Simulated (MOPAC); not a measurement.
**AlGeH5 (SMILES [AlH2][GeH3]): PM6-D3H4**

Wanted: a structure relaxation of AlGeH5. 

The results are computed with MOPAC 23.2.5.

9 further runs of the same task are left out: 9 set aside as unsound or not needed.

### 1 The system as given

The species is AlGeH5 (7 atoms), meant as a singlet with charge 0. As SMILES, `[AlH2][GeH3]`. All atoms were displaced at random from a relaxed shape. The run starts from this shape.

Bond lengths: Al1–Ge2 2.460 Å, Al1–H3 1.584 Å, Al1–H4 1.584 Å, Ge2–H5 1.548 Å, Ge2–H6 1.549 Å, Ge2–H7 1.556 Å. Angles: Al1–Ge2–H5 113.5°, Al1–Ge2–H6 111.1°, Al1–Ge2–H7 113.2°, Ge2–Al1–H3 120.9°, Ge2–Al1–H4 120.3°, H5–Ge2–H6 106.7°, H5–Ge2–H7 106.1°, H6–Ge2–H7 105.6°, H3–Al1–H4 118.7°.

### 2 A geometry optimisation at PM6-D3H4

run.mop

```
PM6-D3H4 CYCLES=300 CHARGE=0 BONDS GNORM=0.05 PRECISE EF DISP AUX(PRECISION=6) T=10M THREADS=1
AlGeH5 optimise

Al    -0.301945 1    -1.403412 1     0.129077 1
Ge     0.252416 1     0.980713 1    -0.112082 1
H      0.622110 1    -2.372940 1     0.974802 1
H     -1.608173 1    -1.992583 1    -0.545572 1
H     -0.261441 1     1.603149 1    -1.432907 1
H     -0.357920 1     1.815788 1     1.041115 1
H      1.781930 1     1.262665 1    -0.067999 1
```

Command:

```sh
$ mopac run.mop
```

run.out:

```text
MOPAC v23.2.5
PM6-D3H4 CALCULATION RESULTS

 *  PM6-D3H4   - CORRECT DISPERSION AND HYDROGEN BOND TERMS USING THE D3H4 METHOD
 *
 *
 *
 *                 CHARGE ON SYSTEM = 0
 *
 *
 *
 *  PRECISE    - TIGHTER CRITERIA TO BE USED
 *  EF         - USE EF ROUTINE FOR MINIMUM SEARCH
 *  THREADS=1  - MULTI-THREADING NOT USED
 *  CYCLES=    - DO A MAXIMUM OF 300 STEPS
 *  GNORM      - EXIT WHEN GRADIENT NORM DROPS BELOW 0.050
 *  AUX        - OUTPUT AUXILIARY INFORMATION
 *  DISP       - PRINT DISPERSION AND HYDROGEN BOND ENERGIES
 *  BONDS      - FINAL BOND-ORDER MATRIX TO BE PRINTED
PM6-D3H4 CYCLES=300 CHARGE=0 BONDS GNORM=0.05 PRECISE EF DISP AUX(PRECISION=6) T=10M THREADS=1
 AlGeH5 optimise

   ATOM   CHEMICAL          X               Y               Z
  NUMBER   SYMBOL      (ANGSTROMS)     (ANGSTROMS)     (ANGSTROMS)

     1      Al         -0.30194500  *  -1.40341200  *   0.12907700  *
     2      Ge          0.25241600  *   0.98071300  *  -0.11208200  *
     3       H          0.62211000  *  -2.37294000  *   0.97480200  *
     4       H         -1.60817300  *  -1.99258300  *  -0.54557200  *
     5       H         -0.26144100  *   1.60314900  *  -1.43290700  *
     6       H         -0.35792000  *   1.81578800  *   1.04111500  *
     7       H          1.78193000  *   1.26266500  *  -0.06799900  *

          CARTESIAN COORDINATES

    NO.       ATOM           X           Y           Z

     1        Al         -0.3019     -1.4034      0.1291
     2        Ge          0.2524      0.9807     -0.1121
     3         H          0.6221     -2.3729      0.9748
     4         H         -1.6082     -1.9926     -0.5456
     5         H         -0.2614      1.6031     -1.4329
     6         H         -0.3579      1.8158      1.0411
     7         H          1.7819      1.2627     -0.0680

           Empirical Formula: H5 Al Ge  =     7 atoms

      MOLECULAR POINT GROUP   :   Cs

      RHF CALCULATION, NO. OF DOUBLY OCCUPIED LEVELS = 6

          Geometry optimization using EF

          DIAGONAL MATRIX USED AS START HESSIAN

 CYCLE:     1 TIME:   0.012 TIME LEFT: 10.00M  GRAD.:   102.496 HEAT:  31.79620
 CYCLE:     2 TIME:   0.004 TIME LEFT: 10.00M  GRAD.:    84.177 HEAT:  23.63314
 CYCLE:     3 TIME:   0.000 TIME LEFT: 10.00M  GRAD.:    31.547 HEAT:  19.54870
 CYCLE:     4 TIME:   0.004 TIME LEFT: 10.00M  GRAD.:    27.178 HEAT:  18.25330
 CYCLE:     5 TIME:   0.004 TIME LEFT: 10.00M  GRAD.:    24.215 HEAT:  17.24368
 CYCLE:     6 TIME:   0.000 TIME LEFT: 10.00M  GRAD.:    19.083 HEAT:  16.19488
 CYCLE:     7 TIME:   0.004 TIME LEFT: 10.00M  GRAD.:    10.146 HEAT:  15.94157
 CYCLE:     8 TIME:   0.004 TIME LEFT: 10.00M  GRAD.:     7.215 HEAT:  15.86482
 CYCLE:     9 TIME:   0.000 TIME LEFT: 10.00M  GRAD.:     5.165 HEAT:  15.83604
 CYCLE:    10 TIME:   0.004 TIME LEFT: 10.00M  GRAD.:     4.204 HEAT:  15.80691
 CYCLE:    11 TIME:   0.000 TIME LEFT: 10.00M  GRAD.:     3.260 HEAT:  15.78700
 CYCLE:    12 TIME:   0.004 TIME LEFT: 10.00M  GRAD.:     1.487 HEAT:  15.77783
 CYCLE:    13 TIME:   0.004 TIME LEFT: 10.00M  GRAD.:     0.898 HEAT:  15.77614
 CYCLE:    14 TIME:   0.004 TIME LEFT: 10.00M  GRAD.:     0.631 HEAT:  15.77552
 CYCLE:    15 TIME:   0.000 TIME LEFT: 10.00M  GRAD.:     0.469 HEAT:  15.77497
 CYCLE:    16 TIME:   0.004 TIME LEFT: 10.00M  GRAD.:     0.361 HEAT:  15.77446
 CYCLE:    17 TIME:   0.004 TIME LEFT: 10.00M  GRAD.:     0.238 HEAT:  15.77433
 CYCLE:    18 TIME:   0.000 TIME LEFT: 10.00M  GRAD.:     0.170 HEAT:  15.77416
 CYCLE:    19 TIME:   0.004 TIME LEFT: 10.00M  GRAD.:     0.188 HEAT:  15.77396
 CYCLE:    20 TIME:   0.004 TIME LEFT: 10.00M  GRAD.:     0.182 HEAT:  15.77369
 CYCLE:    21 TIME:   0.000 TIME LEFT: 10.00M  GRAD.:     0.125 HEAT:  15.77362
 CYCLE:    22 TIME:   0.004 TIME LEFT: 10.00M  GRAD.:     0.093 HEAT:  15.77359
 CYCLE:    23 TIME:   0.000 TIME LEFT: 10.00M  GRAD.:     0.079 HEAT:  15.77357
 CYCLE:    24 TIME:   0.004 TIME LEFT: 10.00M  GRAD.:     0.060 HEAT:  15.77355
 CYCLE:    25 TIME:   0.004 TIME LEFT: 10.00M  GRAD.:     0.038 HEAT:  15.77355

     GRADIENT =  0.03805 IS LESS THAN CUTOFF =  0.05000

 -------------------------------------------------------------------------------
 PM6-D3H4 CYCLES=300 CHARGE=0 BONDS GNORM=0.05 PRECISE EF DISP AUX(PRECISION=6) T=10M THREADS=1
 AlGeH5 optimise

     GEOMETRY OPTIMISED USING EIGENVECTOR FOLLOWING (EF).
     SCF FIELD WAS ACHIEVED

                              PM6-D3H4 CALCULATION

          FINAL HEAT OF FORMATION =         15.77355 KCAL/MOL =      65.99653 KJ/MOL

          TOTAL ENERGY            =      -4586.98902 KCAL/MOL = ELECTRONIC ENERGY + CORE-CORE REPULSION
          ENERGY OF ATOMS         =       4602.75383 KCAL/MOL
                              SUM =         15.76481 KCAL/MOL
          DISPERSION ENERGY       =         -0.18151 KCAL/MOL
          H - H CORRECTION ENERGY =          0.19025 KCAL/MOL
                              SUM =         15.77355 KCAL/MOL = FINAL HEAT OF FORMATION

          TOTAL ENERGY            =       -198.91067 EV
          ELECTRONIC ENERGY       =       -513.86125 EV
          CORE-CORE REPULSION     =        314.95058 EV
          COSMO AREA              =        113.25 SQUARE ANGSTROMS
          COSMO VOLUME            =        103.67 CUBIC ANGSTROMS

          GRADIENT NORM           =          0.03805          =       0.01438 PER ATOM
          IONIZATION POTENTIAL    =         10.787474 EV
          HOMO LUMO ENERGIES (EV) =        -10.787  0.349
          NO. OF FILLED LEVELS    =          6
          MOLECULAR WEIGHT        =        104.6110         POINT GROUP:  Cs

          MOLECULAR DIMENSIONS (Angstroms)

            Atom       Atom       Distance
            H     7    H     4     4.43000
            H     3    H     5     4.22284
            H     6    H     5     2.12952

          SCF CALCULATIONS        =         26

          WALL-CLOCK TIME         =      0.082 SECONDS
          COMPUTATION TIME        =      0.056 SECONDS

   ATOM   CHEMICAL          X               Y               Z
  NUMBER   SYMBOL      (ANGSTROMS)     (ANGSTROMS)     (ANGSTROMS)

     1      Al         -0.26378161  *  -1.23265501  *   0.11160970  *
     2      Ge          0.23897122  *   0.91195387  *  -0.10402540  *
     3       H          0.65301623  *  -2.21179705  *   0.93786110  *
     4       H         -1.56028180  *  -1.84177892  *  -0.54400640  *
     5       H         -0.33088634  *   1.39418857  *  -1.43958369  *
     6       H         -0.43039584  *   1.63107344  *   1.07206630  *
     7       H          1.76169660  *   1.04442573  *  -0.03489539  *

                             CARTESIAN COORDINATES

   1   Al       -0.263781613    -1.232655014     0.111609700
   2   Ge        0.238971221     0.911953868    -0.104025398
   3    H        0.653016229    -2.211797048     0.937861097
   4    H       -1.560281804    -1.841778920    -0.544006396
   5    H       -0.330886339     1.394188571    -1.439583694
   6    H       -0.430395838     1.631073438     1.072066295
   7    H        1.761696597     1.044425728    -0.034895387

           Empirical Formula: H5 Al Ge  =     7 atoms

      MOLECULAR POINT GROUP   :   Cs

                  EIGENVALUES
 -19.49506 -15.40163 -12.73711 -12.52354 -11.35533 -10.78747   0.34914   2.33849
   2.44947   2.62353   3.28342   4.98596   5.49606 108.94662 108.95547 109.15221
 110.46086 110.68365

              NET ATOMIC CHARGES AND DIPOLE CONTRIBUTIONS

  ATOM NO.   TYPE          CHARGE      No. of ELECS.   s-Pop       p-Pop       d-Pop
    1         Al           0.335295        2.6647     1.06267     1.57601     0.02603
    2         Ge          -0.719600        4.7196     1.24397     3.47563
    3          H          -0.077256        1.0773     1.07726
    4          H          -0.077263        1.0773     1.07726
    5          H           0.177872        0.8221     0.82213
    6          H           0.183107        0.8169     0.81689
    7          H           0.177844        0.8222     0.82216
 DIPOLE           X         Y         Z       TOTAL
 POINT-CHG.    -0.070    -0.115     0.076     0.155
 HYBRID         0.109     0.515    -0.034     0.528
 SUM            0.039     0.400     0.042     0.404

          ATOMIC ORBITAL ELECTRON POPULATIONS

     Atom    s        px        py        pz      x^2-y^2     xz        z^2       yz        xy
    1 Al   1.06267   0.61058   0.68368   0.28175   0.00661   0.00381   0.00204   0.00562   0.00794
    2 Ge   1.24397   1.14028   1.19790   1.13745
    3  H   1.07726
    4  H   1.07726
    5  H   0.82213
    6  H   0.81689
    7  H   0.82216

          BONDING CONTRIBUTION OF EACH M.O.

  1.8394  1.8179  2.0120  2.0275  2.0318  1.9837 -0.2151 -1.9077 -1.7833 -1.9368
 -1.9898 -1.9312 -1.8616 -0.0157 -0.0001 -0.0100 -0.0247 -0.0363

            (VALENCIES)   BOND ORDERS

     1 Al     (2.960)     2 Ge 0.988     3  H 0.968     4  H 0.968     6  H 0.020

     2 Ge     (3.861)     1 Al 0.988     5  H 0.953     7  H 0.953     6  H 0.944     3  H 0.011     4  H 0.011

     3  H     (0.994)     1 Al 0.968     2 Ge 0.011

     4  H     (0.994)     1 Al 0.968     2 Ge 0.011

     5  H     (0.968)     2 Ge 0.953

     6  H     (0.966)     2 Ge 0.944     1 Al 0.020

     7  H     (0.968)     2 Ge 0.953

 *                    *
 * JOB ENDED NORMALLY *
 *                    *

 TOTAL JOB TIME:             0.09 SECONDS

 == MOPAC DONE ==
```

Run time: 0.14 s. Hardware: 1 thread of AMD EPYC 7R13 (Zen 3), shared host.

The path in brief:

| step | energy from the first frame kept (eV) | largest force (eV/Å) |
| --- | --- | --- |
| 0 | 0.0000 | 3.4553 |
| 1 | -0.3540 | 1.9942 |
| 2 | -0.5311 | 0.6783 |
| 3 | -0.5873 | 0.6478 |
| 4 | -0.6311 | 0.6791 |
| 5 | -0.6765 | 0.5631 |
| 6 | -0.6875 | 0.2816 |
| 7 | -0.6908 | 0.2034 |
| 8 | -0.6921 | 0.1846 |
| 9 | -0.6934 | 0.1478 |
| 10 | -0.6942 | 0.0926 |
| 11 | -0.6946 | 0.0383 |
| 12 | -0.6947 | 0.0273 |
| 13 | -0.6947 | 0.0140 |
| 14 | -0.6947 | 0.0111 |
| 15 | -0.6948 | 0.0084 |
| 16 | -0.6948 | 0.0053 |
| 17 | -0.6948 | 0.0043 |
| 18 | -0.6948 | 0.0046 |
| 19 | -0.6948 | 0.0040 |
| 20 | -0.6948 | 0.0029 |
| 21 | -0.6948 | 0.0020 |
| 22 | -0.6948 | 0.0021 |
| 23 | -0.6948 | 0.0015 |
| 24 | -0.6948 | 0.0010 |

After the run. Bond lengths: Al1–Ge2 2.213 Å, Al1–H3 1.575 Å, Al1–H4 1.575 Å, Ge2–H5 1.530 Å, Ge2–H6 1.532 Å, Ge2–H7 1.530 Å. Angles: Al1–Ge2–H5 107.8°, Al1–Ge2–H6 106.3°, Al1–Ge2–H7 107.8°, Ge2–Al1–H3 121.4°, Ge2–Al1–H4 121.4°, H5–Ge2–H6 111.1°, H5–Ge2–H7 112.5°, H6–Ge2–H7 111.1°, H3–Al1–H4 117.2°.

### 3 What came out

Level: PM6-D3H4.

| quantity | value |
| --- | --- |
| total energy at the end | -7.30983 Eh |
| dipole moment | 0.40 D |
| HOMO energy | -10.79 eV |
| LUMO energy | 0.35 eV |
| HOMO–LUMO gap | 11.14 eV |
| dispersion energy | -0.76 kJ/mol |
| heat of formation | 15.8 kcal/mol |

At the final geometry: Bond lengths: Al1–Ge2 2.213 Å, Al1–H3 1.575 Å, Al1–H4 1.575 Å, Ge2–H5 1.530 Å, Ge2–H6 1.532 Å, Ge2–H7 1.530 Å. Angles: Al1–Ge2–H5 107.8°, Al1–Ge2–H6 106.3°, Al1–Ge2–H7 107.8°, Ge2–Al1–H3 121.4°, Ge2–Al1–H4 121.4°, H5–Ge2–H6 111.1°, H5–Ge2–H7 112.5°, H6–Ge2–H7 111.1°, H3–Al1–H4 117.2°. The optimisation took 24 steps and changed the energy by -0.695 eV.
